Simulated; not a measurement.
# TiSe (P6_3/mmc): a series of runs, part 2 of 2

Earlier steps stand in the parts before.

## Step 3: Phonons, LDA

Contents of input.yaml:

```yaml
crystal:
  lattice:
    - [3.559, 0.0, 0.0]
    - [-1.7795, 3.0821844121, 0.0]
    - [0.0, 0.0, 6.22]
  atoms:
    - { symbol: Se, position: [0.6666666667, 0.3333333333, 0.75] }
    - { symbol: Se, position: [0.3333333333, 0.6666666667, 0.25] }
    - { symbol: Ti, position: [0.0, 0.0, 0.5] }
    - { symbol: Ti, position: [0.0, 0.0, 0.0] }
hamiltonian:
  xc: lda
  pseudopotentials: { kind: paw }
kpoints:
  mp_grid: { grid: [7, 7, 4] }
scf:
  occupations: { method: fermi_dirac, width: 0.05 }
phonons:
  method: dfpt
```

Potentials or basis: built-in PAW.

Command:

```sh
> dft run input.yaml --threads 2 --pin off --max-ram 5632MiB --backend cpu --events-out ev --progress --plain --runs-dir out
```

The program printed:

```text
Warning: RAYON_NUM_THREADS=2 ignored (pool sized by the plan → 2); use --threads N
Engine: dft, aarch64-unknown-linux-gnu
Pseudopotentials: kind: paw
Pseudopotential: Se, paw, valence charge 16, recommended cutoff 420 eV (normal), Se.paw
Pseudopotential: Ti, paw, valence charge 12, recommended cutoff 420 eV (normal), Ti.paw
Functional definition: SPW92
  exchange = slater_x
  correlation = pw_c
Crystal: 4 atoms, lattice volume = 68.230 Å³
Basis set: ecut = 420 eV, 1299 PW (Γ), exchange–correlation on 48×48×96 points (8 copies of the dense FFT grid, shifted against one another)
Bands: 34, of which v1, the nominal top of the filled ones, is band 28 counted from 1 (27 counted from 0)
Symmetry: 24 space group operations
k-points: 60 of 196 (irreducible under 2 space group operations, time reversal used)
Non-local potential: Se, projectors of the file, l = 0: 2, l = 1: 2, l = 2: 3, l = 3: 1
Non-local potential: Ti, projectors of the file, l = 0: 3, l = 1: 2, l = 2: 3, l = 3: 1
PAW form: soft (Blöchl's): semilocal exchange-correlation on the pseudo side does not see the compensation charge
PAW frozen core: Se, regenerated for the run's functional, and the local potential with it (the file was generated under x = pbe(κ = 0.804, μ = 0.2195149727645171), c = pbe(β = 0.06672455060314922))
PAW frozen core: Ti, regenerated for the run's functional, and the local potential with it (the file was generated under x = pbe(κ = 0.804, μ = 0.2195149727645171), c = pbe(β = 0.06672455060314922))
PAW one-centre angular grid: Se, 590 points (default); XC on 64 Gauss nodes
PAW one-centre angular grid: Ti, 590 points (default); XC on 64 Gauss nodes
Initial density: superposition of atomic densities (neutral atoms: chi_scale 0, normalization atom), corrected by the library's trained network
Initial wavefunctions: pseudopotential atomic-orbital guess
Functional: x = slater, c = lda
SCF iter   1: F=—  HF=-15671.887047 eV  |F-HF|=—  |Δ(HF+E_count)|=         —  Δρ=6.35e-3  dr2=1.31e-2  ethr=1.77e-3  ⟨swp⟩=5.8  Hψ=7687  notcnv=0
preconditioner: auto → Kerker (q_TF=auto, 2.640 Å⁻¹)  [metal: Δε(μ)=0.016 eV  Ē_g=7.265 eV  σ=0.050 eV  W_gap=0.08  n_scr=22 (ndim 8)  ℏωp=20.1 eV  f_vac=0.000  D(μ)=3.31/eV (n_scr^D=34)]
SCF iter   2: F=—  HF=-15671.883915 eV  |F-HF|=—  |Δ(HF+E_count)|=   3.13e-3  Δρ=3.14e-3  dr2=2.65e-3  ethr=2.34e-5  ⟨swp⟩=2.0  Hψ=2964  notcnv=0
SCF iter   3: F=—  HF=-15671.883547 eV  |F-HF|=—  |Δ(HF+E_count)|=   3.68e-4  Δρ=7.36e-4  dr2=2.03e-4  ethr=4.73e-6  ⟨swp⟩=2.5  Hψ=3124  notcnv=0
SCF iter   4: F=—  HF=-15671.883530 eV  |F-HF|=—  |Δ(HF+E_count)|=   1.68e-5  Δρ=1.36e-4  dr2=1.83e-5  ethr=3.63e-7  ⟨swp⟩=2.0  Hψ=3120  notcnv=0
SCF iter   5: F=—  HF=-15671.883525 eV  |F-HF|=—  |Δ(HF+E_count)|=   5.57e-6  Δρ=4.32e-5  dr2=1.10e-6  ethr=3.27e-8  ⟨swp⟩=2.0  Hψ=3609  notcnv=0
SCF iter   6: F=—  HF=-15671.883522 eV  |F-HF|=—  |Δ(HF+E_count)|=   2.52e-6  Δρ=1.32e-5  dr2=1.13e-7  ethr=1.97e-9  ⟨swp⟩=2.0  Hψ=3613  notcnv=0
SCF iter   7: F=—  HF=-15671.883522 eV  |F-HF|=—  |Δ(HF+E_count)|=   9.73e-9  Δρ=3.50e-6  dr2=1.02e-8  ethr=2.02e-10  ⟨swp⟩=2.8  Hψ=3546  notcnv=0
SCF iter   8: F=—  HF=-15671.883522 eV  |F-HF|=—  |Δ(HF+E_count)|=   2.55e-9  Δρ=9.05e-7  dr2=7.21e-10  ethr=1.83e-11  ⟨swp⟩=2.0  Hψ=2583  notcnv=0
SCF iter   9: F=—  HF=-15671.883522 eV  |F-HF|=—  |Δ(HF+E_count)|=  1.86e-10  Δρ=1.93e-7  dr2=1.91e-11  ethr=1.29e-12  ⟨swp⟩=2.0  Hψ=2644  notcnv=0
SCF iter  10: F=-15671.883522 eV  HF=-15671.883522 eV  |F-HF|=7.28e-12  |Δ(HF+E_count)|=    0.00e0  Δρ=6.29e-8  dr2=3.01e-12  ethr=1.00e-12  ⟨swp⟩=4.9  Hψ=7981  notcnv=0
SCF 1 converged in 10 iterations: F = -15671.883522 eV  dr2 = 3.01e-12
DFPT response loops at Γ: preconditioner auto → Kerker (q_TF=auto, 2.640 Å⁻¹) (partly filled bands, converged f_vac=0.000); β = 1.00, the filter's whole step (`scf.mixing.beta` (0.50) is not read by the response loops under this deck's `scf.mixing.preconditioner`; to damp them name `kerker` or `kerker_dos`, under which they read `scf.mixing.beta`, and type it under 1.00, their step now; both keys bind the ground state too); Broyden in place of MSR1
SCF converged after 10 iterations
Free energy (F): -15671.883522 eV
Harris-Foulkes:  -15671.883522 eV  (|F-HF|=7.28e-12)
Internal energy: -15671.855869 eV  (E = F + TS)
E sigma→0 (E₀):  -15671.869696 eV
Entropy (-TS):   -0.027653 eV (-6.913 meV/atom)
Fermi energy:    14.383445 eV
--- Per-component energies (eV) ---
  E_band       = -922.629492
  E_kinetic    = 791.967105
  E_local      = -5748.946466  (includes V_loc(G=0)·N_el)
  E_nonlocal   = -1150.962718
  E_hartree    = 2775.408336
  E_xc         = -404.868523
  E_vxc        = -446.091286  (∫ρ·V_xc dr)
  E_paw        = -5654.228942  (= ΣΔE_a)
  E_vpaw       = 80.588196  (= ΣTr[D̂ρ^β])
  E_aug_tail   = -0.001058  (compensation charges beyond the density's cutoff)
  E_ewald      = -6285.310229
  E_core_change = 5.086625  (= ΣΔE_core)
  E_smearing   = -0.027653  (= −TS)
  E_closure    = 0.000000  (closes the sum)
  Σ components = -15671.883522   (vs F -15671.883522, Δ=0.00e0)
--- Band table (eV; the first three rows and the last of 60) ---
  k-point 0: bands = ["-42.4028", "-42.3812", "-34.6220", "-34.6220", "-34.6216", "-34.6216", "-34.6137", "-34.6133", "-34.6090", "-34.6090", "-34.6088", "-34.6088", "-19.1057", "-19.0097", "-19.0097", "-18.9845", "-18.9845", "-18.8641", "-1.4587", "-0.0683", "6.8054", "10.1904", "10.1904", "12.0973", "12.5022", "12.7452", "12.7452", "13.9327", "13.9327", "13.9511", "13.9511", "15.5471", "15.5471", "16.7183"]
  k-point 1: bands = ["-42.3996", "-42.3844", "-34.6219", "-34.6219", "-34.6217", "-34.6217", "-34.6137", "-34.6134", "-34.6090", "-34.6090", "-34.6088", "-34.6088", "-19.0709", "-19.0060", "-19.0060", "-18.9882", "-18.9882", "-18.9001", "-1.2927", "-0.3243", "7.3771", "10.3978", "10.3978", "10.6404", "11.9395", "11.9395", "13.4336", "14.0867", "14.0867", "14.6581", "14.6581", "15.5945", "15.5945", "15.7754"]
  k-point 2: bands = ["-42.3920", "-42.3920", "-34.6218", "-34.6218", "-34.6218", "-34.6218", "-34.6135", "-34.6135", "-34.6089", "-34.6089", "-34.6089", "-34.6089", "-18.9971", "-18.9971", "-18.9971", "-18.9971", "-18.9861", "-18.9861", "-0.8506", "-0.8506", "8.8197", "8.8197", "11.0034", "11.0034", "11.0034", "11.0034", "14.4814", "14.4814", "14.4814", "14.4814", "14.5099", "14.5099", "16.7219", "16.7219"]
  k-point 59: bands = ["-42.3929", "-42.3783", "-34.6225", "-34.6221", "-34.6216", "-34.6213", "-34.6129", "-34.6128", "-34.6086", "-34.6082", "-34.6076", "-34.6075", "-19.0868", "-19.0595", "-19.0451", "-19.0343", "-19.0128", "-18.8856", "-0.1880", "0.0843", "7.8748", "8.1724", "9.3258", "9.9181", "9.9767", "10.2416", "13.4118", "14.1016", "14.6529", "15.2967", "15.6383", "15.7825", "16.1374", "16.5849"]
--- Phonons (Γ-DFPT): 4 representative perturbations + reference, on 60 of 196 k-points (Σ response iterations 13) ---
  k mesh reduced under 2 symmetry operations, with k and −k counted as one. Each operation leaves every solved perturbation unchanged. A smaller set is not used because it would not reduce the number of displacements times k-points to solve
  ASR residual: 7.044e-4 → 0.000e0 eV/Å²; symmetrization residual: 1.091e-5 eV/Å²
  ASR residual per site (eV/Å²): 1.83e-5 1.83e-5 7.04e-4 7.04e-4
  Γ frequencies (cm⁻¹): 0.00 0.00 0.00 176.55 176.55 217.90 218.62 224.71 224.71 229.17 229.17 263.96
  non-analytic LO–TO correction: not included (Born effective charges unavailable; polar crystals: no LO–TO splitting at Γ)
```

Wall time 33 s (2 threads of Arm Neoverse V2, shared host); peak memory 0.77 GiB.

What came out:

* Free energy: -15671.8835 eV
* Band gap on the k mesh: none (metal or under the smearing width)
* Highest phonon frequency at Γ: 264 cm⁻¹

Phonon frequencies in cm⁻¹ (negative: imaginary):
| q point | frequencies |
| --- | --- |
| (0.000, 0.000, 0.000) | 0 0 0 177 177 218 219 225 225 229 229 264 |

Caveat: the PAW data sets come from PBE, with cores solved anew for the run's functional, which leaves a small shift of forces and pressure.
